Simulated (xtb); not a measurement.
# GFN1-xTB run of CH9AsSSi2 (SMILES CS[SiH2][AsH][SiH3])

Aim: the energy change on altering one bond length of CH9AsSSi2 at GFN1-xTB, from 2 runs. 

Program for the calculation: xtb 6.7.1.

15 further runs of the same task are left out: 15 set aside as unsound or not needed.

## (1) The structure to begin with

CH9AsSSi2: 14 atoms, total charge 0, spin state singlet. As SMILES, `CS[SiH2][AsH][SiH3]`. The shape comes from GFN2-xTB, which is rough for such elements, and wasn't checked as a minimum. This is one conformer, not always the lowest.

Bond lengths: C1–S2 1.815 Å, S2–Si3 2.160 Å, Si3–As4 2.331 Å, As4–Si5 2.333 Å, C1–H6 1.090 Å, C1–H7 1.087 Å, C1–H8 1.085 Å, Si3–H9 1.470 Å, Si3–H10 1.461 Å, As4–H11 1.508 Å, Si5–H12 1.469 Å, Si5–H13 1.469 Å, Si5–H14 1.467 Å. Some angles: C1–S2–Si3 99.2°, S2–Si3–As4 114.0°, Si3–As4–Si5 97.0°, S2–C1–H6 109.9°, S2–C1–H7 109.7°, S2–C1–H8 107.2°, S2–Si3–H9 104.6°, S2–Si3–H10 101.6°, As4–Si3–H9 112.1°, As4–Si3–H10 114.5°.

## (2) Energy and gradient at GFN1-xTB

File coord:

```
$coord
     -3.967857943877      1.955545285546      1.854237068005  c
     -1.212202617164      3.425638826938      0.436621221095  s
      1.690983628099      1.021680429279      2.003676609941  si
      1.539635462778     -3.140932689002      0.571566563654  as
      2.637547443924     -2.308848481807     -3.615650788769  si
     -4.000814767490     -0.054839852137      1.404671222957  h
     -3.927720160990      2.230783895598      3.889207542570  h
     -5.619818727502      2.870569572352      1.056356903666  h
      1.333466342581      1.196310020456      4.753095840442  h
      3.982295451469      2.392771219001      1.303533080767  h
     -1.247691673784     -3.060052410868     -0.019520870867  h
      2.216176312655     -4.597817044782     -5.130266277657  h
      5.343295103686     -1.694800874871     -3.703636437132  h
      1.232687248355     -0.236007895705     -4.803910575934  h
$end
```

Launch:

```bash
$ xtb coord --gfn 1 --grad --parallel 1 > run.log
```

What it wrote:

```text
* xtb version 6.7.1
[...]
          :  # basis functions                  62          :
[...]
          :  # electrons                        32          :
[...]
          :  Hamiltonian                  GFN1-xTB          :
[...]
          :  net charge                          0          :
          :  unpaired electrons                  0          :
[...]
   *** convergence criteria satisfied after 12 iterations ***
[...]
         ::                     SUMMARY                     ::
         :::::::::::::::::::::::::::::::::::::::::::::::::::::
         :: total energy             -16.790656685301 Eh    ::
         :: gradient norm              0.036358375544 Eh/a0 ::
         :: HOMO-LUMO gap              4.441464485692 eV    ::
         ::.................................................::
         :: SCC energy               -16.911184689865 Eh    ::
         :: -> electrostatic           0.008837601435 Eh    ::
         :: repulsion energy           0.127725787298 Eh    ::
         :: dispersion energy         -0.007197782735 Eh    ::
         :: halogen bond corr.         0.000000000000 Eh    ::
         :: add. restraining           0.000000000000 Eh    ::
         :: total charge              -0.000000000000 e     ::
         :::::::::::::::::::::::::::::::::::::::::::::::::::::
[...]
        16        2.0000           -0.3867635             -10.5244 (HOMO)
        17                         -0.2235426              -6.0829 (LUMO)
[...]
     #   Z sym  total        # sym  WBO       # sym  WBO       # sym  WBO
 ---------------------------------------------------------------------------
     1   6 c    3.984 --     7 h    0.992     8 h    0.989     6 h    0.987
                             2 s    0.940
     2  16 s    2.332 --     3 si   1.286     1 c    0.940
     3  14 si   4.449 --     2 s    1.286     4 as   1.012    10 h    0.923
                             9 h    0.922     5 si   0.159
     4  33 as   3.182 --     5 si   1.112     3 si   1.012    11 h    0.884
     5  14 si   4.147 --     4 as   1.112    13 h    0.933    12 h    0.931
                            14 h    0.928     3 si   0.159
     6   1 h    1.015 --     1 c    0.987
     7   1 h    1.011 --     1 c    0.992
     8   1 h    1.015 --     1 c    0.989
     9   1 h    0.990 --     3 si   0.922
    10   1 h    0.991 --     3 si   0.923
[...]
          | TOTAL ENERGY              -16.790656685301 Eh   |
          | GRADIENT NORM               0.036358375544 Eh/α |
          | HOMO-LUMO GAP               4.441464485692 eV   |
           -------------------------------------------------
[...]
```

Standard error:

```text
normal termination of xtb
```

Wall time 0.033 s (1 thread of AMD EPYC 9R45 (Zen 5), shared host).

## (3) The distorted shape

File .CHRG:

```
0
```

File .UHF:

```
0
```

File coord:

```
$coord angs
    -2.0596540     2.1362260     1.3601450  C
    -0.6014240     2.9141660     0.6099750  S
     0.9348760     1.6420460     1.4392250  Si
     0.8147400    -1.6621100     0.3024600  As
     1.3957300    -1.2217900    -1.9133200  Si
    -2.0770940     1.0723760     1.1222450  H
    -2.0384140     2.2818760     2.4370050  H
    -2.9338340     2.6204360     0.9379250  H
     0.7456860     1.7344560     2.8941550  H
     2.1473860     2.3675960     1.0687250  H
    -0.6602500    -1.6193100    -0.0103300  H
     1.1727500    -2.4330600    -2.7148200  H
     2.8275500    -0.8968500    -1.9598800  H
     0.6523100    -0.1248900    -2.5421200  H
$end
```

Launch:

```bash
$ xtb coord --grad --gfn 1 -P 1 > run.log 2> xtb.err
```

What it wrote:

```text
* xtb version 6.7.1
[...]
          :  # basis functions                  62          :
[...]
          :  # electrons                        32          :
[...]
          :  Hamiltonian                  GFN1-xTB          :
[...]
          :  net charge                          0          :
          :  unpaired electrons                  0          :
[...]
   *** convergence criteria satisfied after 12 iterations ***
[...]
         ::                     SUMMARY                     ::
         :::::::::::::::::::::::::::::::::::::::::::::::::::::
         :: total energy             -16.709337683905 Eh    ::
         :: gradient norm              0.057035683649 Eh/a0 ::
         :: HOMO-LUMO gap              1.647282575868 eV    ::
         ::.................................................::
         :: SCC energy               -16.824224625301 Eh    ::
         :: -> electrostatic           0.007849027987 Eh    ::
         :: repulsion energy           0.121416627169 Eh    ::
         :: dispersion energy         -0.006529685773 Eh    ::
         :: halogen bond corr.         0.000000000000 Eh    ::
         :: add. restraining           0.000000000000 Eh    ::
         :: total charge               0.000000000000 e     ::
         :::::::::::::::::::::::::::::::::::::::::::::::::::::
[...]
        16        2.0000           -0.3674620              -9.9991 (HOMO)
        17                         -0.3069254              -8.3519 (LUMO)
[...]
     #   Z sym  total        # sym  WBO       # sym  WBO       # sym  WBO
 ---------------------------------------------------------------------------
     1   6 C    3.981 --     7 H    0.991     8 H    0.989     6 H    0.989
                             2 S    0.938
     2  16 S    2.393 --     3 Si   1.325     1 C    0.938
     3  14 Si   4.064 --     2 S    1.325    10 H    0.907     9 H    0.904
                             4 As   0.712     5 Si   0.116
     4  33 As   3.096 --     5 Si   1.227    11 H    0.928     3 Si   0.712
     5  14 Si   4.223 --     4 As   1.227    13 H    0.936    12 H    0.931
                            14 H    0.931     3 Si   0.116
     6   1 H    1.013 --     1 C    0.989
     7   1 H    1.009 --     1 C    0.991
     8   1 H    1.013 --     1 C    0.989
     9   1 H    0.993 --     3 Si   0.904
    10   1 H    1.001 --     3 Si   0.907
[...]
          | TOTAL ENERGY              -16.709337683905 Eh   |
          | GRADIENT NORM               0.057035683649 Eh/α |
          | HOMO-LUMO GAP               1.647282575868 eV   |
           -------------------------------------------------
[...]
```

Standard error:

```text
normal termination of xtb
```

Run time: 0.029 s. Hardware: 1 thread of AMD EPYC 9R45 (Zen 5), shared host.

## (4) Outcome

At GFN1-xTB:

```
                                                           quantity          value
                                          first shape: total energy   -16.79066 Eh
                                         first shape: dipole moment         1.86 D
                                           first shape: HOMO energy      -10.52 eV
                                           first shape: LUMO energy       -6.08 eV
                                         first shape: HOMO–LUMO gap        4.44 eV
                                     first shape: dispersion energy  -18.90 kJ/mol
                              first shape: largest force on an atom     1.255 eV/Å
                                      distorted shape: total energy   -16.70934 Eh
                                     distorted shape: dipole moment         2.32 D
                                       distorted shape: HOMO energy      -10.00 eV
                                       distorted shape: LUMO energy       -8.35 eV
                                     distorted shape: HOMO–LUMO gap        1.65 eV
                                 distorted shape: dispersion energy  -17.14 kJ/mol
                          distorted shape: largest force on an atom     1.704 eV/Å
energy change with the Si3–As4 bond stretched from 2.331 to 3.496 Å       2.213 eV
```

What this shows: With the Si3–As4 bond stretched from 2.331 to 3.496 Å the energy rises by 2.21 eV (51 kcal/mol). The first shape isn't relaxed at this level, so the change isn't measured from a minimum. The largest force (first shape) is 1.26 eV/Å: the shape isn't a stationary point for this species at this level. Mulliken charges (first shape) run from -0.15 on S2 to +0.21 on Si3. Mulliken charges (distorted shape) run from -0.13 on S2 to +0.24 on Si3.
